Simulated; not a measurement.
# PdS2: a trial structure relaxed, part 3 of 3

Aim: relax a trial structure of PdS2 and see where it ends.

DFT PBE, scalar-relativistic, plane waves, PAW. The steps go on from the part before.

**7. Full relaxation**

The end of the coarse run is made exact in the group found at a tolerance of 0.06 Å and reduced to its primitive cell.

File input.yaml:

```yaml
crystal:
  lattice:
    - [3.4153432241, 0.0, 0.0]
    - [0.0, 3.4153432241, 0.0]
    - [0.0, 0.0, 4.7908183517]
  atoms:
    - { symbol: Pd, position: [0.0, 0.0, 0.5650537601] }
    - { symbol: S, position: [0.5, 0.5, 0.4520223434] }
    - { symbol: S, position: [0.0, 0.0, 0.0449777765] }
basis:
  ecutwfc: 420
kpoints:
  mp_grid: { grid: [14, 14, 10] }
hamiltonian:
  xc: pbe
scf:
  occupations: { method: gaussian, width: 0.1 }
output:
  forces: true
  stress: true
  eigenvalues: true
relax:
  adjacent_minimum: "off"
  f_tol: 0.01
  max_steps: 80
  cell: { stress_tol: 0.05 }
```

Command:

```bash
$ dft run input.yaml --threads 1 --pin off --max-ram 2560MiB --backend cpu --events-out ev --progress --plain --runs-dir out
```

The program printed:

```text
Warning: RAYON_NUM_THREADS=1 ignored (pool sized by the plan → 1); use --threads N
Engine: dft, aarch64-unknown-linux-gnu
Pseudopotentials: kind: paw
Pseudopotential: Pd, paw, valence charge 18, recommended cutoff 420 eV (normal), Pd.paw
Pseudopotential: S, paw, valence charge 6, recommended cutoff 420 eV (normal), S.paw
Functional definition: PBE
  parameter kappa = 0.804
  parameter beta = 0.06672455060314922
  exchange = pbe_x(kappa = kappa, mu = beta*pi^2/3)
  correlation = pbe_c(beta = beta)
Crystal: 3 atoms, lattice volume = 55.883 Å³
Basis set: ecut = 420 eV, 1069 PW (Γ), exchange–correlation on 48×48×72 points (8 copies of the dense FFT grid, shifted against one another)
Bands: 19, of which v1, the nominal top of the filled ones, is band 15 counted from 1 (14 counted from 0)
Symmetry: 8 space group operations
Space group: P4mm (ITA 99), of the structure as read, at distance tolerance 3.8e-5 Å
k-points: 216 of 1960 (time reversal used)
Non-local potential: Pd, projectors of the file, l = 0: 2, l = 1: 2, l = 2: 2, l = 3: 1
Non-local potential: S, projectors of the file, l = 0: 2, l = 1: 2, l = 2: 2
PAW form: soft (Blöchl's): semilocal exchange-correlation on the pseudo side does not see the compensation charge
PAW one-centre angular grid: Pd, 590 points (default); XC on 64 Gauss nodes
PAW one-centre angular grid: S, 110 points (default); XC on 64 Gauss nodes
Initial density: superposition of atomic densities (neutral atoms: chi_scale 0, normalization atom), corrected by the library's trained network
Initial wavefunctions: pseudopotential atomic-orbital guess
Functional: x = pbe(κ = 0.804, μ = 0.2195149727645171), c = pbe(β = 0.06672455060314922)
SCF iter   1: F=—  HF=-8776.020211 eV  |F-HF|=—  |Δ(HF+E_count)|=         —  Δρ=5.92e-3  dr2=2.31e-2  ethr=1.77e-3  ⟨swp⟩=5.0  Hψ=19922  notcnv=0
preconditioner: auto → LDOS  [metal: Δε(μ)=0.007 eV  Ē_g=8.832 eV  σ=0.100 eV  W_gap=0.04  n_scr=14 (ndim 8)  ℏωp=23.3 eV  f_vac=0.016  D(μ)=2.54/eV (n_scr^D=20)  β→1.0]
SCF iter   2: F=—  HF=-8776.018368 eV  |F-HF|=—  |Δ(HF+E_count)|=   1.84e-3  Δρ=2.47e-3  dr2=3.16e-3  ethr=7.69e-5  ⟨swp⟩=2.6  Hψ=8580  notcnv=0
SCF iter   3: F=—  HF=-8776.017408 eV  |F-HF|=—  |Δ(HF+E_count)|=   9.60e-4  Δρ=6.66e-4  dr2=3.16e-4  ethr=1.05e-5  ⟨swp⟩=2.0  Hψ=6436  notcnv=0
SCF iter   4: F=—  HF=-8776.017351 eV  |F-HF|=—  |Δ(HF+E_count)|=   5.75e-5  Δρ=1.74e-4  dr2=2.72e-5  ethr=1.05e-6  ⟨swp⟩=2.0  Hψ=6021  notcnv=0
SCF iter   5: F=—  HF=-8776.017541 eV  |F-HF|=—  |Δ(HF+E_count)|=   1.90e-4  Δρ=5.52e-5  dr2=1.77e-6  ethr=9.07e-8  ⟨swp⟩=2.0  Hψ=6042  notcnv=0
SCF iter   6: F=—  HF=-8776.017541 eV  |F-HF|=—  |Δ(HF+E_count)|=   5.10e-7  Δρ=2.24e-5  dr2=3.68e-7  ethr=5.91e-9  ⟨swp⟩=2.4  Hψ=6538  notcnv=0
SCF iter   7: F=-8776.017541 eV  HF=-8776.017541 eV  |F-HF|=1.41e-8  |Δ(HF+E_count)|=   8.37e-8  Δρ=5.02e-6  dr2=2.17e-8  ethr=3.33e-10  ⟨swp⟩=5.1  Hψ=16277  notcnv=0
SCF 1 converged in 7 iterations: F = -8776.017541 eV  dr2 = 2.17e-8
relax step   1: F+E_penalty+E_count = -8776.01754110 eV  Δ(F+E_penalty+E_count) = +0.000e0 eV  max|allowed force component| = 8.440e-2 eV/Å  Δτ_max = 0.0000 Å  P = +0.163 GPa  Ω = 55.883 Å³  (7 SCF iters, dr2 threshold 1.00e-7 eV, accepted)
Crystal: 3 atoms, lattice volume = 55.729 Å³
Basis set: ecut = 420 eV, 1061 PW (Γ), exchange–correlation on 48×48×72 points (8 copies of the dense FFT grid, shifted against one another)
Initial density: handed on by an earlier stage of this run
Initial wavefunctions: those handed on with the density
iter 1 solved again at ethr=2.95e-6 eV; its pass at ethr=3.10e-3 eV (dr2=8.86e-4 eV) is discarded
SCF iter   1: F=—  HF=-8776.021580 eV  |F-HF|=—  |Δ(HF+E_count)|=         —  Δρ=1.72e-3  dr2=9.59e-4  ethr=2.95e-6  ⟨swp⟩=1.9  Hψ=23255  notcnv=0
preconditioner: auto → LDOS  [metal: Δε(μ)=0.015 eV  Ē_g=8.838 eV  σ=0.100 eV  W_gap=0.09  n_scr=14 (ndim 8)  ℏωp=23.3 eV  f_vac=0.016  D(μ)=2.52/eV (n_scr^D=20)  β→1.0]
SCF iter   2: F=—  HF=-8776.021538 eV  |F-HF|=—  |Δ(HF+E_count)|=   4.13e-5  Δρ=6.59e-4  dr2=3.89e-4  ethr=2.95e-6  ⟨swp⟩=2.0  Hψ=6501  notcnv=0
SCF iter   3: F=—  HF=-8776.021435 eV  |F-HF|=—  |Δ(HF+E_count)|=   1.03e-4  Δρ=2.26e-4  dr2=3.50e-5  ethr=1.30e-6  ⟨swp⟩=2.1  Hψ=6216  notcnv=0
SCF iter   4: F=—  HF=-8776.021633 eV  |F-HF|=—  |Δ(HF+E_count)|=   1.98e-4  Δρ=4.03e-5  dr2=1.26e-6  ethr=1.17e-7  ⟨swp⟩=2.0  Hψ=6496  notcnv=0
SCF iter   5: F=-8776.021633 eV  HF=-8776.021633 eV  |F-HF|=3.10e-8  |Δ(HF+E_count)|=   2.39e-7  Δρ=1.11e-5  dr2=8.66e-8  ethr=1.00e-9  ⟨swp⟩=5.4  Hψ=18054  notcnv=0
SCF 2 converged in 5 iterations: F = -8776.021633 eV  dr2 = 8.66e-8
relax step   2: F+E_penalty+E_count = -8776.02163271 eV  Δ(F+E_penalty+E_count) = -4.092e-3 eV  max|allowed force component| = 5.064e-2 eV/Å  Δτ_max = 0.0148 Å  P = +0.152 GPa  Ω = 55.729 Å³  energy of the carried Pulay correction = +2.452e-5 eV  (5 SCF iters, dr2 threshold 3.00e-7 eV, accepted)
Crystal: 3 atoms, lattice volume = 55.675 Å³
Basis set: ecut = 420 eV, 1073 PW (Γ), exchange–correlation on 48×48×72 points (8 copies of the dense FFT grid, shifted against one another)
iter 1 solved again at ethr=2.66e-5 eV; its pass at ethr=3.10e-3 eV (dr2=7.99e-3 eV) is discarded
SCF iter   1: F=—  HF=-8776.028559 eV  |F-HF|=—  |Δ(HF+E_count)|=         —  Δρ=3.55e-3  dr2=8.02e-3  ethr=2.66e-5  ⟨swp⟩=1.0  Hψ=22861  notcnv=0
preconditioner: auto → LDOS  [metal: Δε(μ)=0.011 eV  Ē_g=8.818 eV  σ=0.100 eV  W_gap=0.06  n_scr=14 (ndim 8)  ℏωp=23.3 eV  f_vac=0.015  D(μ)=2.46/eV (n_scr^D=20)  β→1.0]
SCF iter   2: F=—  HF=-8776.027749 eV  |F-HF|=—  |Δ(HF+E_count)|=   8.10e-4  Δρ=9.05e-4  dr2=4.26e-4  ethr=2.66e-5  ⟨swp⟩=2.2  Hψ=6493  notcnv=0
SCF iter   3: F=—  HF=-8776.027673 eV  |F-HF|=—  |Δ(HF+E_count)|=   7.62e-5  Δρ=3.81e-4  dr2=1.35e-4  ethr=1.42e-6  ⟨swp⟩=2.0  Hψ=6498  notcnv=0
SCF iter   4: F=—  HF=-8776.027818 eV  |F-HF|=—  |Δ(HF+E_count)|=   1.45e-4  Δρ=1.18e-4  dr2=1.63e-5  ethr=4.49e-7  ⟨swp⟩=2.1  Hψ=5927  notcnv=0
SCF iter   5: F=—  HF=-8776.027815 eV  |F-HF|=—  |Δ(HF+E_count)|=   2.63e-6  Δρ=3.39e-5  dr2=1.25e-6  ethr=5.43e-8  ⟨swp⟩=2.6  Hψ=6013  notcnv=0
SCF iter   6: F=-8776.027815 eV  HF=-8776.027815 eV  |F-HF|=1.70e-8  |Δ(HF+E_count)|=   5.09e-8  Δρ=1.11e-5  dr2=5.45e-8  ethr=1.00e-9  ⟨swp⟩=5.1  Hψ=17461  notcnv=0
SCF 3 converged in 6 iterations: F = -8776.027815 eV  dr2 = 5.45e-8
relax step   3: F+E_penalty+E_count = -8776.02781496 eV  Δ(F+E_penalty+E_count) = -6.182e-3 eV  max|allowed force component| = 7.816e-2 eV/Å  Δτ_max = 0.0201 Å  P = +0.072 GPa  Ω = 55.675 Å³  energy of the carried Pulay correction = +3.314e-5 eV  (6 SCF iters, dr2 threshold 3.00e-7 eV, accepted)
Crystal: 3 atoms, lattice volume = 55.804 Å³
Basis set: ecut = 420 eV, 1089 PW (Γ), exchange–correlation on 48×48×72 points (8 copies of the dense FFT grid, shifted against one another)
iter 1 solved again at ethr=3.60e-5 eV; its pass at ethr=3.10e-3 eV (dr2=1.08e-2 eV) is discarded
SCF iter   1: F=—  HF=-8776.028405 eV  |F-HF|=—  |Δ(HF+E_count)|=         —  Δρ=3.50e-3  dr2=1.16e-2  ethr=3.60e-5  ⟨swp⟩=1.0  Hψ=22825  notcnv=0
preconditioner: auto → LDOS  [metal: Δε(μ)=0.002 eV  Ē_g=8.819 eV  σ=0.100 eV  W_gap=0.01  n_scr=14 (ndim 8)  ℏωp=23.3 eV  f_vac=0.016  D(μ)=2.40/eV (n_scr^D=20)  β→1.0]
SCF iter   2: F=—  HF=-8776.026912 eV  |F-HF|=—  |Δ(HF+E_count)|=   1.49e-3  Δρ=7.53e-4  dr2=2.50e-4  ethr=3.60e-5  ⟨swp⟩=1.5  Hψ=5269  notcnv=0
SCF iter   3: F=—  HF=-8776.027017 eV  |F-HF|=—  |Δ(HF+E_count)|=   1.05e-4  Δρ=3.95e-4  dr2=8.14e-5  ethr=8.34e-7  ⟨swp⟩=2.0  Hψ=6843  notcnv=0
SCF iter   4: F=—  HF=-8776.026994 eV  |F-HF|=—  |Δ(HF+E_count)|=   2.32e-5  Δρ=6.92e-5  dr2=5.13e-6  ethr=2.71e-7  ⟨swp⟩=2.0  Hψ=6088  notcnv=0
SCF iter   5: F=—  HF=-8776.026993 eV  |F-HF|=—  |Δ(HF+E_count)|=   5.79e-7  Δρ=2.22e-5  dr2=3.76e-7  ethr=1.71e-8  ⟨swp⟩=2.0  Hψ=6221  notcnv=0
SCF iter   6: F=-8776.026993 eV  HF=-8776.026993 eV  |F-HF|=8.26e-9  |Δ(HF+E_count)|=   1.45e-8  Δρ=7.46e-6  dr2=3.24e-8  ethr=1.00e-9  ⟨swp⟩=5.0  Hψ=16866  notcnv=0
SCF 4 converged in 6 iterations: F = -8776.026993 eV  dr2 = 3.24e-8
relax step   4: F+E_penalty+E_count = -8776.02699297 eV  Δ(F+E_penalty+E_count) = +8.220e-4 eV  max|allowed force component| = 1.611e-1 eV/Å  Δτ_max = 0.0151 Å  P = -0.092 GPa  Ω = 55.804 Å³  energy of the carried Pulay correction = +1.256e-5 eV  (6 SCF iters, dr2 threshold 3.00e-7 eV, rejected (line search))
Crystal: 3 atoms, lattice volume = 55.788 Å³
iter 1 solved again at ethr=1.29e-5 eV; its pass at ethr=3.10e-3 eV (dr2=3.88e-3 eV) is discarded
SCF iter   1: F=—  HF=-8776.029257 eV  |F-HF|=—  |Δ(HF+E_count)|=         —  Δρ=2.04e-3  dr2=3.72e-3  ethr=1.29e-5  ⟨swp⟩=1.8  Hψ=22581  notcnv=0
preconditioner: auto → LDOS  [metal: Δε(μ)=0.006 eV  Ē_g=8.822 eV  σ=0.100 eV  W_gap=0.03  n_scr=14 (ndim 8)  ℏωp=23.3 eV  f_vac=0.015  D(μ)=2.44/eV (n_scr^D=20)  β→1.0]
SCF iter   2: F=—  HF=-8776.028835 eV  |F-HF|=—  |Δ(HF+E_count)|=   4.23e-4  Δρ=4.52e-4  dr2=8.81e-5  ethr=1.24e-5  ⟨swp⟩=1.2  Hψ=4539  notcnv=0
SCF iter   3: F=—  HF=-8776.028976 eV  |F-HF|=—  |Δ(HF+E_count)|=   1.41e-4  Δρ=3.01e-4  dr2=7.66e-5  ethr=2.94e-7  ⟨swp⟩=2.0  Hψ=7311  notcnv=0
SCF iter   4: F=—  HF=-8776.028956 eV  |F-HF|=—  |Δ(HF+E_count)|=   1.97e-5  Δρ=6.24e-5  dr2=3.40e-6  ethr=2.55e-7  ⟨swp⟩=2.0  Hψ=6062  notcnv=0
SCF iter   5: F=—  HF=-8776.028956 eV  |F-HF|=—  |Δ(HF+E_count)|=   3.34e-7  Δρ=1.66e-5  dr2=1.47e-7  ethr=1.13e-8  ⟨swp⟩=2.0  Hψ=5996  notcnv=0
SCF iter   6: F=—  HF=-8776.028957 eV  |F-HF|=—  |Δ(HF+E_count)|=   7.98e-7  Δρ=3.97e-6  dr2=5.56e-9  ethr=4.90e-10  ⟨swp⟩=2.2  Hψ=6316  notcnv=0
SCF iter   7: F=—  HF=-8776.028957 eV  |F-HF|=—  |Δ(HF+E_count)|=   3.06e-9  Δρ=9.74e-7  dr2=3.19e-10  ethr=1.85e-11  ⟨swp⟩=2.0  Hψ=6480  notcnv=0
SCF iter   8: F=—  HF=-8776.028957 eV  |F-HF|=—  |Δ(HF+E_count)|=  3.57e-10  Δρ=3.13e-7  dr2=5.76e-11  ethr=1.00e-12  ⟨swp⟩=6.0  Hψ=19320  notcnv=0
SCF iter   9: F=-8776.028957 eV  HF=-8776.028957 eV  |F-HF|=3.64e-12  |Δ(HF+E_count)|=  3.64e-12  Δρ=4.01e-8  dr2=7.81e-13  ethr=1.00e-12  ⟨swp⟩=5.6  Hψ=17444  notcnv=0
SCF 5 converged in 9 iterations: F = -8776.028957 eV  dr2 = 7.81e-13
relax step   5: F+E_penalty+E_count = -8776.02895715 eV  Δ(F+E_penalty+E_count) = -1.142e-3 eV  max|allowed force component| = 4.416e-3 eV/Å  Δτ_max = 0.0137 Å  P = +0.009 GPa  Ω = 55.788 Å³  energy of the carried Pulay correction = +1.504e-5 eV  (9 SCF iters, accepted)
Crystal: 3 atoms, lattice volume = 55.794 Å³
iter 1 solved again at ethr=7.63e-7 eV; its pass at ethr=3.10e-3 eV (dr2=2.29e-4 eV) is discarded
SCF iter   1: F=—  HF=-8776.028906 eV  |F-HF|=—  |Δ(HF+E_count)|=         —  Δρ=4.54e-4  dr2=2.32e-4  ethr=7.63e-7  ⟨swp⟩=2.0  Hψ=21946  notcnv=0
preconditioner: auto → LDOS  [metal: Δε(μ)=0.004 eV  Ē_g=8.824 eV  σ=0.100 eV  W_gap=0.02  n_scr=14 (ndim 8)  ℏωp=23.3 eV  f_vac=0.015  D(μ)=2.46/eV (n_scr^D=20)  β→1.0]
SCF iter   2: F=—  HF=-8776.028876 eV  |F-HF|=—  |Δ(HF+E_count)|=   3.08e-5  Δρ=1.17e-4  dr2=5.35e-6  ethr=7.63e-7  ⟨swp⟩=2.1  Hψ=6065  notcnv=0
SCF iter   3: F=—  HF=-8776.029021 eV  |F-HF|=—  |Δ(HF+E_count)|=   1.45e-4  Δρ=5.00e-5  dr2=1.84e-6  ethr=1.78e-8  ⟨swp⟩=2.0  Hψ=6594  notcnv=0
SCF iter   4: F=—  HF=-8776.029020 eV  |F-HF|=—  |Δ(HF+E_count)|=   3.84e-7  Δρ=1.18e-5  dr2=1.04e-7  ethr=6.13e-9  ⟨swp⟩=2.9  Hψ=7651  notcnv=0
SCF iter   5: F=-8776.029020 eV  HF=-8776.029020 eV  |F-HF|=1.07e-9  |Δ(HF+E_count)|=   9.51e-9  Δρ=2.57e-6  dr2=3.44e-9  ethr=7.58e-11  ⟨swp⟩=4.4  Hψ=14469  notcnv=0
SCF 6 converged in 5 iterations: F = -8776.029020 eV  dr2 = 3.44e-9
relax step   6: F+E_penalty+E_count = -8776.02902017 eV  Δ(F+E_penalty+E_count) = -6.301e-5 eV  max|allowed force component| = 3.415e-3 eV/Å  Δτ_max = 0.0036 Å  P = +0.040 GPa  Ω = 55.794 Å³  energy of the carried Pulay correction = +1.412e-5 eV  (5 SCF iters, dr2 threshold 2.27e-8 eV, accepted)
Initial wavefunctions: pseudopotential atomic-orbital guess (no wavefunctions were taken with the density)
iter 1 solved again at ethr=6.30e-8 eV; its pass at ethr=3.10e-3 eV (dr2=1.89e-5 eV) is discarded
SCF iter   1: F=—  HF=-8776.028777 eV  |F-HF|=—  |Δ(HF+E_count)|=         —  Δρ=1.28e-4  dr2=3.70e-7  ethr=6.30e-8  ⟨swp⟩=3.2  Hψ=31914  notcnv=0
preconditioner: auto → LDOS  [metal: Δε(μ)=0.011 eV  Ē_g=8.825 eV  σ=0.100 eV  W_gap=0.06  n_scr=14 (ndim 8)  ℏωp=23.3 eV  f_vac=0.015  D(μ)=2.46/eV (n_scr^D=20)  β→1.0]
SCF iter   2: F=—  HF=-8776.028996 eV  |F-HF|=—  |Δ(HF+E_count)|=   2.19e-4  Δρ=1.60e-5  dr2=5.16e-8  ethr=1.23e-9  ⟨swp⟩=2.0  Hψ=7074  notcnv=0
SCF iter   3: F=—  HF=-8776.028996 eV  |F-HF|=—  |Δ(HF+E_count)|=   4.03e-8  Δρ=3.44e-6  dr2=2.15e-9  ethr=1.72e-10  ⟨swp⟩=2.1  Hψ=7027  notcnv=0
SCF iter   4: F=—  HF=-8776.028996 eV  |F-HF|=—  |Δ(HF+E_count)|=   2.02e-8  Δρ=6.11e-7  dr2=2.49e-10  ethr=7.18e-12  ⟨swp⟩=2.0  Hψ=7146  notcnv=0
SCF iter   5: F=-8776.028996 eV  HF=-8776.028996 eV  |F-HF|=1.82e-11  |Δ(HF+E_count)|=  1.82e-10  Δρ=1.51e-7  dr2=2.47e-11  ethr=1.00e-12  ⟨swp⟩=6.4  Hψ=19942  notcnv=0
SCF 7 converged in 5 iterations: F = -8776.028996 eV  dr2 = 2.47e-11
relax step   7: F+E_penalty+E_count = -8776.02899610 eV  Δ(F+E_penalty+E_count) = +2.407e-5 eV  max|allowed force component| = 3.614e-3 eV/Å  Δτ_max = 0.0000 Å  P = +0.042 GPa  Ω = 55.794 Å³  stress off target by 4.69e-2 GPa  SCF on the basis re-selected at this cell (its energy is not comparable with the rows above)  (5 SCF iters)
basis re-selected at this cell: Δ(F+E_penalty+E_count) = +2.407e-5 eV, ΔP = +0.002 GPa vs the last step (what re-selecting the basis moved, of the pressure what is left beyond the Pulay correction that the steps carried, after the strain that the cell walked since its last selection, with what the two solves' SCF thresholds leave and, on support functions, any second-order correction that the steps lacked; it is no measure of the basis error at this ecutwfc). This SCF's stress stands 4.69e-2 GPa from its target on what of the cell is left free (relax.cell.stress_tol is 5.00e-2 GPa) and its largest allowed force component is 3.61e-3 eV/Å (relax.f_tol is 1.00e-2 eV/Å): within both
SCF converged after 5 iterations
Free energy (F): -8776.028996 eV
Harris-Foulkes:  -8776.028996 eV  (|F-HF|=1.82e-11)
Internal energy: -8776.016707 eV  (E = F + TS)
E sigma→0 (E₀):  -8776.022852 eV
Entropy (-TS):   -0.012289 eV (-4.096 meV/atom)
Fermi energy:    9.330708 eV
--- Per-component energies (eV) ---
  E_band       = -304.238411
  E_kinetic    = 721.542855
  E_local      = -3302.835262  (includes V_loc(G=0)·N_el)
  E_nonlocal   = 274.897975
  E_hartree    = 1361.865888
  E_xc         = -360.284483
  E_vxc        = -383.139610  (∫ρ·V_xc dr)
  E_paw        = -4950.161097  (= ΣΔE_a)
  E_vpaw       = -338.436249  (= ΣTr[D̂ρ^β])
  E_aug_tail   = 0.000224  (compensation charges beyond the density's cutoff)
  E_ewald      = -2521.042807
  E_smearing   = -0.012289  (= −TS)
  E_closure    = 0.000000  (closes the sum)
  Σ components = -8776.028996   (vs F -8776.028996, Δ=0.00e0)
--- Forces (eV/Å), atoms counted from 1 ---
  atom   1  Pd    -0.00000000    -0.00000000     0.00361411
  atom   2  S     -0.00000000    -0.00000000    -0.00347724
  atom   3  S     -0.00000000    -0.00000000    -0.00013652
  max |Σ_I F_I| component: 3.54e-7 eV/Å
--- Stress (GPa, compression-positive) ---
        0.039321      -0.000000      -0.000000
       -0.000000       0.039321      -0.000000
       -0.000000      -0.000000       0.046860
  P = ⅓ Tr σ = 0.0418 GPa (0.418 kbar)
--- Band table (eV; the first three rows and the last of 216) ---
  k-point 0: bands = ["-75.7958", "-41.5379", "-41.5025", "-41.5025", "-5.0813", "-2.8578", "4.3850", "5.1014", "5.7404", "5.7404", "6.0560", "6.5848", "7.7140", "7.7140", "9.5102", "9.9775", "9.9775", "13.8894", "15.8129"]
  k-point 1: bands = ["-75.7958", "-41.5379", "-41.5025", "-41.5025", "-5.0548", "-2.8793", "4.2512", "5.1027", "5.7118", "5.7118", "6.0562", "6.6583", "7.7654", "7.7654", "9.5643", "9.9652", "9.9652", "13.9683", "15.9974"]
  k-point 2: bands = ["-75.7958", "-41.5380", "-41.5025", "-41.5025", "-4.9819", "-2.9394", "3.9565", "5.1061", "5.6424", "5.6424", "6.0567", "6.7760", "7.8975", "7.8975", "9.7283", "9.9307", "9.9307", "14.2245", "16.5017"]
  k-point 215: bands = ["-75.7938", "-41.5347", "-41.5228", "-41.5228", "-3.4566", "-2.1076", "3.6449", "3.6449", "4.0185", "6.0440", "6.2040", "6.2040", "7.1441", "8.1788", "8.1788", "8.8517", "9.3045", "16.0881", "17.5915"]
--- Relaxed structure (6 steps of the walk, 5 accepted, 1 SCFs on fresh bases) ---
  F+E_penalty+E_count = -8776.02899610 eV   max|allowed force component| = 3.614e-3 eV/Å   (the final SCF, on the basis selected at the relaxed cell)
  cell:  # Å, volume = 55.7942 Å³
    - [3.360698719539985, -2.9248097627463153e-33, 1.6117277041714472e-17]
    - [-2.9248097627463153e-33, 3.360698719539985, -8.258286388930773e-33]
    - [2.260825386040849e-17, -1.1584179799706551e-32, 4.940033111209739]
  atoms:
    - { symbol: Pd, position: [1.3548114599132493e-18, -1.5037473097263938e-34, 0.5700248913884777] }
    - { symbol: S, position: [0.49999999999999994, 0.49999999999999994, 0.45292022177330116] }
    - { symbol: S, position: [-1.5995154999325092e-18, 9.210452272074138e-34, 0.03910876683822098] }
```

Wall time 2.1 min (1 thread of Arm Neoverse V2, shared host); peak memory 0.51 GiB.

Step by step:

| step | energy from step 1 (eV/cell) | largest force component (eV/Å) | pressure (GPa) | volume (Å³) |
| --- | --- | --- | --- | --- |
| 1 | 0.0000 | 0.0844 | 0.16 | 55.88 |
| 2 | -0.0041 | 0.0506 | 0.15 | 55.73 |
| 3 | -0.0103 | 0.0782 | 0.07 | 55.68 |
| 4 | -0.0095 | 0.1611 | -0.09 | 55.80 |
| 5 | -0.0114 | 0.0044 | 0.01 | 55.79 |
| 6 | -0.0115 | 0.0034 | 0.04 | 55.79 |
| 7 | -0.0115 | 0.0036 | 0.04 | 55.79 |

Step 1 is the start. Step 7 repeats the geometry before it on a plane-wave basis chosen anew for that cell, so its energy need not be comparable with the rows above. Step 4 was tried and not accepted.

|  | before | after | change |
| --- | --- | --- | --- |
| a (Å) | 3.415 | 3.361 | -1.6 % |
| b (Å) | 3.415 | 3.361 | -1.6 % |
| c (Å) | 4.791 | 4.940 | +3.1 % |
| volume (Å³/atom) | 18.63 | 18.60 | -0.2 % |
| shortest distance (Å) | 2.299 | 2.317 | +0.8 % |
| space group (0.01 Å) | P4mm | P4mm | same |

Forces and stress were held to the start's 8 operations: a distortion of lower symmetry was not tested.

**8. Changing settings: xc pbesol, occupations.method tetrahedron_uncorrected, ecutwfc left out, width left out**

File input.yaml:

```yaml
crystal:
  lattice:
    - [3.3606987195, 0.0, 0.0]
    - [0.0, 3.3606987195, 0.0]
    - [0.0, 0.0, 4.9400331112]
  atoms:
    - { symbol: Pd, position: [0.0, 0.0, 0.5700248914] }
    - { symbol: S, position: [0.5, 0.5, 0.4529202218] }
    - { symbol: S, position: [0.0, 0.0, 0.0391087668] }
kpoints:
  mp_grid: { grid: [14, 14, 10] }
hamiltonian:
  xc: pbesol
scf:
  occupations: { method: tetrahedron_uncorrected }
output:
  forces: true
  eigenvalues: true
  stress: true
```

Command:

```bash
$ dft run input.yaml --threads 1 --pin off --max-ram 2560MiB --backend cpu --events-out ev --progress --plain --runs-dir out
```

The program printed, cut to the lines that bear on the results:

```text
Warning: RAYON_NUM_THREADS=1 ignored (pool sized by the plan → 1); use --threads N
[...]
Pseudopotentials: kind: paw
Pseudopotential: Pd, paw, valence charge 18, recommended cutoff 420 eV (normal), Pd.paw
Pseudopotential: S, paw, valence charge 6, recommended cutoff 420 eV (normal), S.paw
Functional definition: PBEsol
[...]
Crystal: 3 atoms, lattice volume = 55.794 Å³
[...]
  atom   3  S     -0.00000000     0.00000000    -0.02460103
[...]
--- Stress (GPa, compression-positive) ---
       -4.948432       0.000000       0.000000
        0.000000      -4.948432       0.000000
        0.000000       0.000000      -4.573657
  P = ⅓ Tr σ = -4.8235 GPa (-48.235 kbar)
--- Band table (eV; the first three rows and the last of 216) ---
  k-point 0: bands = ["-75.8070", "-41.5684", "-41.5369", "-41.5369", "-5.1772", "-2.9198", "4.2387", "4.9851", "5.6420", "5.6420", "5.9371", "6.4910", "7.6196", "7.6196", "9.4179", "9.9086", "9.9086", "13.6990", "15.5290"]
[...]
```

Wall time 16 s (1 thread of Arm Neoverse V2, shared host); peak memory 0.48 GiB.

```
    run     ending   energy change  pressure (GPa)  gap (eV)  force (eV/Å)  cycles     time
 step 7  converged               -             0.0      0.00          0.00       -  2.1 min
variant  converged  not comparable            -4.8      0.00          0.02       8     16 s
```

A change of functional puts the total energy on another scale; the pressure goes from 0.0 to -4.8 GPa and the largest force goes from 0.00 to 0.02 eV/Å. The smearing changed too.

**9. Outcome**

This closing draws on all 3 parts. Changes of volume or cell count from the first structure of part 1.

```
                              quantity                                                                      value
symmetry at the end (tolerance 0.05 Å)                                                  space group P4mm (No. 99)
                     conventional cell  a = 3.361 Å, b = 3.361 Å, c = 4.940 Å, α = 90.00°, β = 90.00°, γ = 90.00°
                                volume                                                              18.60 Å³/atom
              energy over the elements                                                              +0.32 eV/atom
                       gap on the mesh                                                               none (metal)
```

The space group P4mm (No. 99) is kept, and the volume per atom shrinks by 23.9 % from the first guess. The formation energy is positive, so the separate elements lie lower. No finished test with a distortion of lower symmetry is shown, so the end may be a saddle point. Other magnetic orders were not searched.
